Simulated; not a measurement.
# 6 CF4 in a periodic box: molecular dynamics, part 3 of 3

Purpose: to see how the packed molecules move, order and perhaps react. The start is relaxed first. Runs: 120 steps of 1 fs under a Langevin thermostat at 700 K; 200 steps of 1 fs under a Nosé-Hoover thermostat at 700 K. The molecules were packed at random to 1.46 g/cm³.

DFT PBE, plane waves, PAW, scalar-relativistic, no spin polarisation. Earlier steps stand in the parts before.

### 11 Frames from the trajectory

Positions (Å) and forces (eV/Å):

```xyz
30
Lattice="8.437 0.000 0.000 0.000 8.437 0.000 0.000 0.000 8.437" Properties=species:S:1:pos:R:3:forces:R:3 pbc="T T T" time_fs=67.0 T=495 dE=-1.5300
C     7.321    3.239    4.975    0.525   -0.189   -0.090
F     7.813    3.763    6.102   -0.311   -0.129    0.142
F     8.299    2.506    4.404   -0.500    0.100    0.025
F     6.266    2.448    5.221    0.310    0.258    0.052
F     6.953    4.230    4.166    0.046   -0.128   -0.193
C     8.322    0.647    1.087   -0.389    1.061    0.211
F     7.958    1.877    1.557    0.372   -0.717   -0.111
F     8.868    0.814   -0.114   -0.508   -0.127   -0.589
F     9.239    0.090    1.844    0.363   -0.110    0.973
F     7.228   -0.120    1.084    0.188   -0.030   -0.446
C     3.096    3.502    4.492   -1.683    0.539    0.715
F     4.093    4.355    4.671   -0.029    0.267   -0.166
F     2.597    3.158    5.713    0.525   -0.144   -0.673
F     2.070    4.053    3.798    0.570    0.401    0.201
F     3.495    2.463    3.810    0.546   -1.040   -0.112
C     2.472    5.861    0.507   -1.159   -2.811    0.353
F     2.265    5.129   -0.622   -0.441    0.328    0.459
F     3.516    5.285    1.115    0.375    0.723    0.155
F     2.614    7.087    0.182    0.991    2.009   -0.387
F     1.414    5.780    1.364    0.288   -0.301   -0.625
C     5.950    7.436    5.266    0.672    0.591   -0.400
F     6.532    8.280    6.139   -0.092   -0.396   -0.088
F     5.772    6.251    5.797   -0.305   -0.577    0.798
F     4.778    7.955    4.894    0.021   -0.025   -0.187
F     6.768    7.273    4.208   -0.262    0.420   -0.058
C     4.525    2.047    0.228    0.190    1.729   -1.108
F     5.055    2.234    1.421   -0.032    0.117    0.445
F     3.204    2.276    0.241    0.281   -0.371    0.179
F     5.077    2.992   -0.644   -0.420   -1.240    0.860
F     4.797    0.824   -0.181   -0.131   -0.208   -0.336
30
Lattice="8.437 0.000 0.000 0.000 8.437 0.000 0.000 0.000 8.437" Properties=species:S:1:pos:R:3:forces:R:3 pbc="T T T" time_fs=133.0 T=497 dE=-0.4264
C     7.384    3.158    4.951   -1.785    0.213   -1.807
F     7.735    3.726    6.040    2.133    1.365    1.863
F     8.090    2.168    4.529    2.711   -1.659   -0.137
F     6.212    2.667    5.184   -3.165   -1.047    0.320
F     7.286    4.018    3.929    0.235    1.086   -0.219
C     8.274    0.815    1.166   -0.126   -0.874    0.390
F     7.804    2.033    1.384   -0.237    0.293   -0.633
F     8.884    0.713   -0.033    0.382    0.532    0.769
F     9.051    0.531    2.225    0.771   -0.117   -0.608
F     7.312   -0.108    1.151   -0.671    0.113    0.043
C     3.070    3.545    4.477   -0.339    0.021   -0.512
F     4.104    4.349    4.692    0.300   -0.465    0.379
F     2.459    3.193    5.622    0.381    0.171   -0.537
F     2.217    4.293    3.721    0.078   -1.179    0.171
F     3.473    2.393    3.838   -0.604    1.444    0.505
C     2.597    5.731    0.399   -1.195   -2.246    0.481
F     2.201    4.954   -0.647    1.298    0.173    0.058
F     3.636    5.248    1.119   -0.718   -0.605   -0.314
F     3.017    6.876   -0.037   -0.771    1.456   -0.263
F     1.450    5.672    1.169    1.336    1.360    0.050
C     5.987    7.418    5.312   -0.617    1.124    0.152
F     6.691    8.158    6.137    0.456    1.493    0.878
F     5.681    6.346    6.008   -0.115   -1.562   -0.473
F     4.839    8.005    4.923   -0.140    0.243    0.289
F     6.716    7.285    4.228    0.447   -1.297   -0.830
C     4.406    2.076    0.327    1.582    1.313   -3.134
F     5.015    2.287    1.509   -1.155   -1.014   -1.181
F     3.082    2.313    0.334    1.342   -0.509    0.551
F     5.023    3.009   -0.596   -1.218   -1.082    1.706
F     4.675    0.868   -0.311   -0.598    1.255    2.044
30
Lattice="8.437 0.000 0.000 0.000 8.437 0.000 0.000 0.000 8.437" Properties=species:S:1:pos:R:3:forces:R:3 pbc="T T T" time_fs=200.0 T=640 dE=1.5677
C     7.465    2.918    4.868    1.762    1.893   -0.467
F     7.837    3.757    5.989    0.512   -1.799   -2.542
F     8.033    1.696    4.822   -0.030    1.706    0.715
F     6.203    2.813    5.026   -1.700   -0.370   -0.623
F     7.787    3.578    3.584   -0.691   -1.154    3.301
C     8.244    0.999    1.319    1.100   -0.912   -1.152
F     7.700    2.155    0.993   -0.458   -0.173   -0.809
F     9.051    0.522    0.224   -0.032    1.724    2.043
F     8.814    1.240    2.520    0.857   -1.005   -1.292
F     7.429   -0.028    1.419   -1.302    0.125    0.767
C     2.870    3.654    4.387    2.178   -0.839    0.173
F     3.916    4.446    4.714    0.499   -0.915    0.764
F     2.196    3.251    5.445   -0.554    0.601    0.380
F     2.207    4.452    3.591   -1.493   -0.929   -1.014
F     3.345    2.439    3.857   -0.648    2.078   -0.253
C     2.716    5.546    0.282    1.374    2.860   -1.133
F     2.232    4.809   -0.689    1.706   -1.337   -0.985
F     3.711    5.157    1.094   -1.123   -1.243   -0.316
F     3.431    6.688   -0.354   -2.417   -1.588    0.976
F     1.604    5.799    0.936    0.311    1.537    1.538
C     6.025    7.467    5.423   -0.056   -1.447    0.887
F     6.944    8.053    6.173   -0.291    1.236    0.036
F     5.612    6.411    6.312    0.364    1.043   -2.617
F     4.940    8.156    5.057    0.482    0.100    0.955
F     6.646    7.166    4.259   -0.490   -1.075    0.769
C     4.284    2.145    0.273   -1.927   -4.163    3.826
F     4.832    2.244    1.559   -0.404   -0.795   -1.302
F     2.952    2.247    0.427   -0.004    0.547   -0.034
F     4.812    2.974   -0.432    2.220    5.532   -3.489
F     4.492    0.979   -0.354    0.257   -1.239    0.899
```

Reading of run 2. Against a set 700 K the second half averages 618 K with a spread of 213 K (in equilibrium 30 atoms would scatter by about 106 K, over a far longer run). The conserved energy strays from its start by at most 0.29 meV/atom, 0.5 % of the mean kinetic energy, which is good for a step of 1 fs. Over the second half F atoms stand 0.5 Å (root mean square) from where they began, and the farthest move is 1.7 Å.

### 12 Outcome

The summary covers parts 1 to 3.

| quantity | value |
| --- | --- |
| relaxation of the start | 7 moves, 1.363 eV lower |
| run 1: length | 120 steps of 1 fs |
| run 1: temperature, first and last step | 677 and 592 K |
| run 1: temperature, second half | mean 655 K, from 506 to 828 K |
| run 1: potential energy, second half | +66 meV/atom from this run's first step |
| run 1: mean square displacement, second half | F 0.161, C 0.062 Å² |
| run 2: length | 200 steps of 1 fs |
| run 2: temperature, first and last step | 0 and 640 K |
| run 2: temperature, second half | mean 618 K, from 258 to 1148 K |
| run 2: potential energy, second half | -7 meV/atom from this run's first step |
| run 2: largest change of the conserved energy | 0.29 meV/atom |
| run 2: mean square displacement, second half | F 0.221, C 0.065 Å² |

**Reading.** Mean temperatures of the second halves: 655 K, 618 K. In the last run: over the second half F atoms stand 0.5 Å (root mean square) from where they began, and the farthest move is 1.7 Å. A run of 200 fs with 30 atoms shows the motion but fixes no equilibrium value.

Wall time of the runs with 30 atoms in the input: PBE relaxation, 39 s; PBE dynamics run (2 runs), 7.4 to 9.8 min each. They ran on one thread of Arm Neoverse V2. Launch command: `dft run input.yaml --threads 1 --pin off --max-ram 3072MiB --backend cpu --events-out ev --progress --plain --runs-dir out`. The times give a sense of scale, and aren't a controlled comparison. The hosts were shared, and the program was a development build.
